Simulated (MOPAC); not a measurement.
# C3H4OZn (SMILES C#[C][Zn][O]C): a chain of runs, part 2 of 4

MOPAC 23.2.5. The steps go on from the part before.

**4. The charge distribution at PM3 (COSMO methanol) (run 3)**

Input file job.mop:

```
PM3 1SCF EPS=32.6 LOCALIZE VECTORS DISP THREADS=1 AUX(PRECISION=6)
C3H4OZn charge 0

C 3.063532 1 1.683085 1 0.737056 1
C 1.947711 1 1.253503 1 0.676226 1
Zn 0.209497 1 0.495249 1 0.499528 1
O -0.488669 1 -0.773177 1 -0.715972 1
C -1.823368 1 -0.972682 1 -0.373473 1
H 4.060512 1 2.059042 1 0.788539 1
H -2.448349 1 -0.156407 1 -0.759772 1
H -2.123683 1 -1.912497 1 -0.850315 1
H -1.981325 1 -1.057019 1 0.713431 1
```

Started as:

```console
mopac job.mop
```

job.out:

```text
MOPAC v23.2.5
PM3 CALCULATION RESULTS

 *  PM3        - The PM3 Hamiltonian to be used
 *  EPS=32.6   - USE COSMO IMPLICIT SOLVATION MODEL
 *  1SCF       - DO 1 SCF AND THEN STOP
 *  THREADS=1  - MULTI-THREADING NOT USED
 *  AUX        - OUTPUT AUXILIARY INFORMATION
 *  VECTORS    - FINAL EIGENVECTORS TO BE PRINTED
 *  DISP       - PRINT DISPERSION AND HYDROGEN BOND ENERGIES
 *  LOCALIZE   - LOCALIZED ORBITALS TO BE PRINTED
PM3 1SCF EPS=32.6 LOCALIZE VECTORS DISP THREADS=1 AUX(PRECISION=6)
 C3H4OZn charge 0

   ATOM   CHEMICAL          X               Y               Z
  NUMBER   SYMBOL      (ANGSTROMS)     (ANGSTROMS)     (ANGSTROMS)

     1       C          3.06353200  *   1.68308500  *   0.73705600  *
     2       C          1.94771100  *   1.25350300  *   0.67622600  *
     3      Zn          0.20949700  *   0.49524900  *   0.49952800  *
     4       O         -0.48866900  *  -0.77317700  *  -0.71597200  *
     5       C         -1.82336800  *  -0.97268200  *  -0.37347300  *
     6       H          4.06051200  *   2.05904200  *   0.78853900  *
     7       H         -2.44834900  *  -0.15640700  *  -0.75977200  *
     8       H         -2.12368300  *  -1.91249700  *  -0.85031500  *
     9       H         -1.98132500  *  -1.05701900  *   0.71343100  *

          CARTESIAN COORDINATES

    NO.       ATOM           X           Y           Z

     1         C          3.0635      1.6831      0.7371
     2         C          1.9477      1.2535      0.6762
     3        Zn          0.2095      0.4952      0.4995
     4         O         -0.4887     -0.7732     -0.7160
     5         C         -1.8234     -0.9727     -0.3735
     6         H          4.0605      2.0590      0.7885
     7         H         -2.4483     -0.1564     -0.7598
     8         H         -2.1237     -1.9125     -0.8503
     9         H         -1.9813     -1.0570      0.7134

           Empirical Formula: C3 H4 O Zn  =     9 atoms

      MOLECULAR POINT GROUP   :   C1

      RHF CALCULATION, NO. OF DOUBLY OCCUPIED LEVELS = 12

 -------------------------------------------------------------------------------
 PM3 1SCF EPS=32.6 LOCALIZE VECTORS DISP THREADS=1 AUX(PRECISION=6)
 C3H4OZn charge 0

     1SCF WAS SPECIFIED, SO BFGS WAS NOT USED
     SCF FIELD WAS ACHIEVED

                              PM3 CALCULATION

          FINAL HEAT OF FORMATION =         36.51547 KCAL/MOL =     152.78074 KJ/MOL

          TOTAL ENERGY            =     -16980.22540 KCAL/MOL = ELECTRONIC ENERGY + CORE-CORE REPULSION + SOLVATION ENERGY
          ENERGY OF ATOMS         =      17016.74087 KCAL/MOL
                              SUM =         36.51547 KCAL/MOL
          DISPERSION ENERGY       =          0.00000 KCAL/MOL
                              SUM =         36.51547 KCAL/MOL = FINAL HEAT OF FORMATION

          VAN DER WAALS AREA      =        124.99 SQUARE ANGSTROMS

          TOTAL ENERGY            =       -736.33226 EV
          ELECTRONIC ENERGY       =       -671.85212 EV
          CORE-CORE REPULSION     =        -64.48015 EV

          DIELECTRIC ENERGY       =         -1.20376 EV
          COSMO AREA              =        124.99 SQUARE ANGSTROMS
          COSMO VOLUME            =        102.32 CUBIC ANGSTROMS

          IONIZATION POTENTIAL    =         10.491849 EV
          HOMO LUMO ENERGIES (EV) =        -10.492  0.327
          NO. OF FILLED LEVELS    =         12
          MOLECULAR WEIGHT        =        121.4440         POINT GROUP:  C1

          MOLECULAR DIMENSIONS (Angstroms)

            Atom       Atom       Distance
            H     8    H     6     7.53015
            H     9    O     4     1.79407
            H     8    H     7     1.58668

          SCF CALCULATIONS        =          2

          WALL-CLOCK TIME         =      0.016 SECONDS
          COMPUTATION TIME        =      0.015 SECONDS

   ATOM   CHEMICAL          X               Y               Z
  NUMBER   SYMBOL      (ANGSTROMS)     (ANGSTROMS)     (ANGSTROMS)

     1       C          3.06353200  *   1.68308500  *   0.73705600  *
     2       C          1.94771100  *   1.25350300  *   0.67622600  *
     3      Zn          0.20949700  *   0.49524900  *   0.49952800  *
     4       O         -0.48866900  *  -0.77317700  *  -0.71597200  *
     5       C         -1.82336800  *  -0.97268200  *  -0.37347300  *
     6       H          4.06051200  *   2.05904200  *   0.78853900  *
     7       H         -2.44834900  *  -0.15640700  *  -0.75977200  *
     8       H         -2.12368300  *  -1.91249700  *  -0.85031500  *
     9       H         -1.98132500  *  -1.05701900  *   0.71343100  *

                             CARTESIAN COORDINATES

   1    C        3.063532000     1.683085000     0.737056000
   2    C        1.947711000     1.253503000     0.676226000
   3   Zn        0.209497000     0.495249000     0.499528000
   4    O       -0.488669000    -0.773177000    -0.715972000
   5    C       -1.823368000    -0.972682000    -0.373473000
   6    H        4.060512000     2.059042000     0.788539000
   7    H       -2.448349000    -0.156407000    -0.759772000
   8    H       -2.123683000    -1.912497000    -0.850315000
   9    H       -1.981325000    -1.057019000     0.713431000

           Empirical Formula: C3 H4 O Zn  =     9 atoms

      MOLECULAR POINT GROUP   :   C1

                EIGENVECTORS

   Root No.       4         5         6         7         8         9        10        11

                 4 A       5 A       6 A       7 A       8 A       9 A      10 A      11 A

               -18.328   -16.028   -15.192   -15.152   -14.026   -11.406   -11.368   -10.833

  S   C    1    0.4047    0.0019   -0.0207   -0.0007    0.1174   -0.0155   -0.0007    0.0284
  Px  C    1    0.5067    0.0377    0.1382   -0.0016   -0.3483   -0.1222   -0.1864   -0.1116
  Py  C    1    0.1951   -0.0028    0.0415    0.0218   -0.1222    0.3234    0.5501    0.1445
  Pz  C    1    0.0292   -0.0169   -0.0061   -0.0178   -0.0098    0.5461   -0.3733    0.2354
  S   C    2   -0.4265    0.0219    0.0467    0.0015   -0.3164    0.0493    0.0062   -0.0685
  Px  C    2    0.0685   -0.0303   -0.1633   -0.0160    0.5919   -0.2146   -0.1967    0.0263
  Py  C    2    0.0312   -0.0392   -0.0794    0.0264    0.2450    0.2837    0.5382    0.1810
  Pz  C    2    0.0092   -0.0321   -0.0284   -0.0266    0.0462    0.5353   -0.3695    0.2217
  S  Zn    3   -0.1417    0.2537    0.0333   -0.0008   -0.3545   -0.0561    0.0011    0.2161
  Px Zn    3   -0.1452   -0.0569    0.1603   -0.0253   -0.2412    0.0034   -0.0384   -0.1013
  Py Zn    3   -0.0570   -0.1307    0.0319    0.0969   -0.1094    0.0894    0.1073   -0.1109
  Pz Zn    3   -0.0066   -0.1246   -0.0324   -0.0835   -0.0315    0.1294   -0.0736   -0.0940
  S   O    4   -0.0101    0.0010    0.1486    0.0019    0.0637    0.0737    0.0047   -0.0946
  Px  O    4   -0.0220    0.4614    0.4818   -0.1470    0.1985    0.0245   -0.0285    0.0480
  Py  O    4    0.0043    0.3796   -0.1462    0.4169   -0.0364   -0.1485    0.0803    0.3851
  Pz  O    4    0.0147    0.2508   -0.3681   -0.3548   -0.1403   -0.1896   -0.0799    0.4756
  S   C    5   -0.0269    0.0003    0.0122    0.0019   -0.0371   -0.0047   -0.0001   -0.0082
  Px  C    5    0.0270   -0.3116   -0.4502   -0.1670   -0.1721   -0.0356    0.0251    0.0028
  Py  C    5    0.0206    0.2219   -0.3229    0.4391   -0.0341    0.1073   -0.0700   -0.2271
  Pz  C    5    0.0142    0.3985   -0.1738   -0.3745    0.0292    0.1312    0.0732   -0.2879
  S   H    6    0.5514    0.0231    0.0871    0.0033   -0.1979    0.0126    0.0014   -0.0175
  S   H    7   -0.0153    0.1545    0.0669    0.4371    0.0367    0.0518   -0.0957   -0.0795
  S   H    8   -0.0352   -0.2066    0.3863   -0.1310    0.0332   -0.1527    0.0226    0.3529
  S   H    9   -0.0034    0.3194   -0.0652   -0.3001    0.0367    0.1354    0.0752   -0.3060

   Root No.      12        13        14        15        16        17        18        19

                12 A      13 A      14 A      15 A      16 A      17 A      18 A      19 A

               -10.492     0.327     1.671     1.818     3.623     3.767     4.007     4.489

  S   C    1    0.0005    0.0984   -0.0013    0.0242   -0.5147   -0.2479    0.0034   -0.0253
  Px  C    1    0.0382   -0.0476   -0.1544   -0.1855   -0.1409   -0.0634   -0.0715   -0.0037
  Py  C    1   -0.1158   -0.0492    0.4692    0.3918   -0.0082   -0.0710    0.2160   -0.0779
  Pz  C    1    0.0933   -0.0555   -0.4219    0.4984    0.0878   -0.1564   -0.1314   -0.0992
  S   C    2   -0.0003   -0.2731    0.0071   -0.0658    0.2357    0.0359    0.0092   -0.0533
  Px  C    2    0.0356    0.1731    0.1348    0.1961    0.2720    0.1209    0.1112   -0.0147
  Py  C    2   -0.0992    0.0837   -0.4156   -0.3528    0.0431    0.1175   -0.3337    0.1249
  Pz  C    2    0.0808    0.0385    0.3731   -0.4597   -0.1211    0.2319    0.2034    0.1673
  S  Zn    3    0.0127    0.8386   -0.0160    0.0503    0.0615    0.0182    0.0127   -0.0042
  Px Zn    3   -0.0339   -0.1180    0.1174    0.2005   -0.2275    0.1572   -0.2654    0.2774
  Py Zn    3    0.0683    0.0399   -0.3505   -0.1787   -0.0157   -0.0521    0.6185   -0.1900
  Pz Zn    3   -0.0600    0.1182    0.3136   -0.2714    0.1817   -0.3615   -0.3962   -0.3722
  S   O    4   -0.0035   -0.0963    0.0064   -0.0870    0.0284   -0.1200    0.0308   -0.0895
  Px  O    4   -0.2123   -0.0473   -0.0260    0.0051   -0.0764    0.2002   -0.0256   -0.0167
  Py  O    4    0.5943   -0.2287    0.0782   -0.0638   -0.0171   -0.0399   -0.0770    0.0078
  Pz  O    4   -0.4763   -0.2496   -0.0464   -0.0877    0.0070   -0.1144    0.0741   -0.0169
  S   C    5   -0.0008   -0.0101   -0.0104    0.0765   -0.2207    0.4939   -0.1258   -0.2427
  Px  C    5    0.0886    0.0333   -0.0176    0.0767   -0.0380    0.1023    0.0484    0.2431
  Py  C    5   -0.2507   -0.0066    0.0253    0.0068    0.0045   -0.0021   -0.1239   -0.3579
  Pz  C    5    0.1929   -0.0440   -0.0420   -0.0110   -0.0508    0.0766    0.2199   -0.2749
  S   H    6   -0.0003   -0.0562   -0.0000   -0.0192    0.6103    0.3129   -0.0055    0.0497
  S   H    7   -0.3742   -0.0069   -0.0153   -0.0193    0.0874   -0.2330    0.2150    0.3977
  S   H    8    0.1273   -0.0606    0.0080   -0.0641    0.1161   -0.2677    0.0841   -0.1879
  S   H    9    0.2449    0.0230    0.0226   -0.0074    0.1392   -0.3315   -0.0860    0.3988

              NET ATOMIC CHARGES AND DIPOLE CONTRIBUTIONS

  ATOM NO.   TYPE          CHARGE      No. of ELECS.   s-Pop       p-Pop
    1          C          -0.252061        4.2521     1.24738     3.00468
    2          C          -0.335946        4.3359     1.35182     2.98413
    3         Zn           0.767001        1.2330     0.56742     0.66558
    4          O          -0.517016        6.5170     1.83200     4.68502
    5          C           0.125490        3.8745     1.10954     2.76497
    6          H           0.200760        0.7992     0.79924
    7          H          -0.000617        1.0006     1.00062
    8          H           0.008491        0.9915     0.99151
    9          H           0.003898        0.9961     0.99610
 DIPOLE           X         Y         Z       TOTAL
 POINT-CHG.    -2.167     0.986     2.151     3.208
 HYBRID        -0.770     0.851     1.387     1.800
 SUM           -2.936     1.837     3.538     4.951

          ATOMIC ORBITAL ELECTRON POPULATIONS

     Atom    s        px        py        pz
    1  C   1.24738   0.99372   1.00413   1.00683
    2  C   1.35182   1.03790   0.97861   0.96761
    3 Zn   0.56742   0.30496   0.20379   0.15683
    4  O   1.83200   1.24934   1.74592   1.68976
    5  C   1.10954   0.85204   0.96139   0.95154
    6  H   0.79924
    7  H   1.00062
    8  H   0.99151
    9  H   0.99610

          NUMBER OF ITERATIONS =   9
          LOCALIZATION VALUE =   7.081794549

 NUMBER OF CENTERS  LMO ENERGY     COMPOSITION OF ORBITALS
                                   (AS PERCENT OF THE LMO)

  1    1.0236        -25.69795   O  4 98.83
  2    2.0421        -25.29159   C  1 51.63   C  2 47.23
  3    1.9942        -21.10363   O  4 56.69   C  5 42.43
  4    1.9214        -20.18579   C  1 60.33   H  6 39.56
  5    2.0321        -18.04554   C  5 49.89   H  9 49.31
  6    2.0135        -17.91938   C  5 50.11   H  7 49.55
  7    2.0174        -17.81448   C  5 50.28   H  8 49.28
  8    1.6655        -17.69522   C  2 72.50   ZN 3 27.34
  9    1.6346        -17.39478   O  4 74.06   ZN 3 25.16
 10    1.0835        -12.07328   O  4 96.02   ZN 3  2.89
 11    2.0487        -11.34850   C  1 50.46   C  2 48.31   ZN 3  1.20
 12    2.0594        -11.34778   C  1 50.08   C  2 48.43   ZN 3  1.48

                     LOCALIZED ORBITALS

    ROOT NO.    1           2           3           4           5           6

           -25.69795   -25.29159   -21.10363   -20.18579   -18.04554   -17.91938

  S  C   1  -0.00241     0.51721     0.00121     0.59654    -0.00141    -0.00041
 PX  C   1   0.00086    -0.45942    -0.00267     0.46422     0.00184     0.00057
 PY  C   1   0.00309    -0.19073     0.00303     0.17690    -0.00068    -0.00046
 PZ  C   1   0.00303    -0.03678     0.00469     0.02455    -0.00384     0.00047

  S  C   2   0.01142     0.42267    -0.01573    -0.02234     0.01549     0.00729
 PX  C   2  -0.01057     0.50949     0.01024    -0.01986    -0.00946    -0.00390
 PY  C   2  -0.00091     0.18375     0.00258    -0.00778    -0.00228    -0.00252
 PZ  C   2   0.00338     0.01738    -0.00109    -0.00103     0.00011     0.00046

  S Zn   3  -0.04873    -0.08341     0.00042     0.00865     0.00726     0.01005
 PX Zn   3   0.02569    -0.01177     0.07887     0.00790    -0.06832    -0.04152
 PY Zn   3  -0.04510    -0.01152     0.00093     0.00327    -0.03456    -0.00354
 PZ Zn   3  -0.06204    -0.00744    -0.03283     0.00069     0.02561    -0.02088

  S  O   4   0.86879     0.00571    -0.22600    -0.00018    -0.00734    -0.00750
 PX  O   4   0.19257     0.00338     0.68188    -0.00020     0.01108     0.00902
 PY  O   4  -0.24384     0.01139     0.06857    -0.00042    -0.00354    -0.00570
 PZ  O   4  -0.37015     0.01185    -0.21492    -0.00042    -0.01061    -0.00931

  S  C   5  -0.01036    -0.00117    -0.29457     0.00037     0.39645     0.39593
 PX  C   5   0.00729    -0.00146    -0.55889     0.00029    -0.04030    -0.30307
 PY  C   5  -0.01908     0.00043    -0.10191     0.00007    -0.03574     0.45291
 PZ  C   5  -0.02561     0.00121     0.12147    -0.00003     0.58210    -0.21771

  S  H   6   0.00126    -0.06159    -0.00087     0.62900     0.00102     0.00039

  S  H   7   0.01360     0.00039     0.01971     0.00005    -0.02098     0.70390

  S  H   8  -0.01686     0.00344     0.01406    -0.00026    -0.01771    -0.01852

  S  H   9   0.02838    -0.00056     0.02271     0.00021     0.70222    -0.02100

    ROOT NO.    7           8           9          10          11          12

           -17.81448   -17.69522   -17.39478   -12.07328   -11.34850   -11.34778

  S  C   1   0.00197    -0.00825     0.00682    -0.00002     0.01375     0.00258
 PX  C   1  -0.00288    -0.00771    -0.01010     0.00533    -0.19964    -0.17387
 PY  C   1   0.00217    -0.00283     0.00811    -0.01566     0.41256     0.51365
 PZ  C   1   0.00442    -0.00025     0.01432     0.01240     0.54250    -0.45467

  S  C   2  -0.00879     0.70370    -0.02235     0.00046     0.01756     0.00261
 PX  C   2   0.00643    -0.44420     0.02464    -0.00083    -0.17884    -0.16946
 PY  C   2   0.00134    -0.17775     0.00475     0.00151     0.41001     0.50571
 PZ  C   2  -0.00188    -0.03023    -0.00473    -0.00120     0.53171    -0.44704

  S Zn   3   0.03875     0.36422     0.37403     0.00021     0.00960    -0.00181
 PX Zn   3   0.01396     0.34296    -0.12513    -0.04689    -0.04890    -0.03068
 PY Zn   3  -0.02247     0.14841    -0.22143     0.12715     0.05499     0.08810
 PZ Zn   3  -0.03138     0.03350    -0.21683    -0.10279     0.08084    -0.07823

  S  O   4  -0.00945    -0.00633     0.33132     0.00068     0.00860    -0.00023
 PX  O   4   0.00265    -0.00939     0.22882    -0.26448     0.00268     0.00193
 PY  O   4  -0.01059    -0.01963     0.53950     0.71901     0.00753    -0.00566
 PZ  O   4  -0.01352    -0.01936     0.53608    -0.61099     0.00832     0.00427

  S  C   5   0.39206     0.01153    -0.01005     0.00019    -0.00443     0.00047
 PX  C   5  -0.13990     0.00807     0.00818    -0.01937    -0.00647     0.00109
 PY  C   5  -0.50917     0.00250     0.03945     0.05217    -0.00095    -0.00184
 PZ  C   5  -0.26515     0.00079     0.04293    -0.04423     0.00056     0.00307

  S  H   6  -0.00101     0.01287    -0.00309     0.00004    -0.00185    -0.00054

  S  H   7  -0.01825     0.00157    -0.01077    -0.05809     0.00048     0.00056

  S  H   8   0.70199    -0.01076     0.03735     0.01716     0.00385    -0.00023

  S  H   9  -0.01740     0.00649    -0.03420     0.04083    -0.00079    -0.00077

          BONDING CONTRIBUTION OF EACH M.O.

  0.0848  2.0037  1.9817  1.8948  2.0023  1.9866  1.9925  1.5575  1.5116  0.2851
  2.0434  2.0548 -1.4477 -1.5697 -1.7665 -1.8467 -1.7885 -0.8945 -1.5692 -1.8212
 -1.8024 -1.5872 -1.6982 -1.6070

 *                    *
 * JOB ENDED NORMALLY *
 *                    *

 TOTAL JOB TIME:             0.02 SECONDS

 == MOPAC DONE ==
```

Run time: 0.04 s. Hardware: 1 thread of Arm Neoverse N1, shared host.

Atomic charges (e):

```csv
atom,program's own
C1,-0.252
C2,-0.336
Zn3,+0.767
O4,-0.517
C5,+0.125
H6,+0.201
H7,-0.001
H8,+0.008
H9,+0.004
```

(Continued in part 3 of 4.)
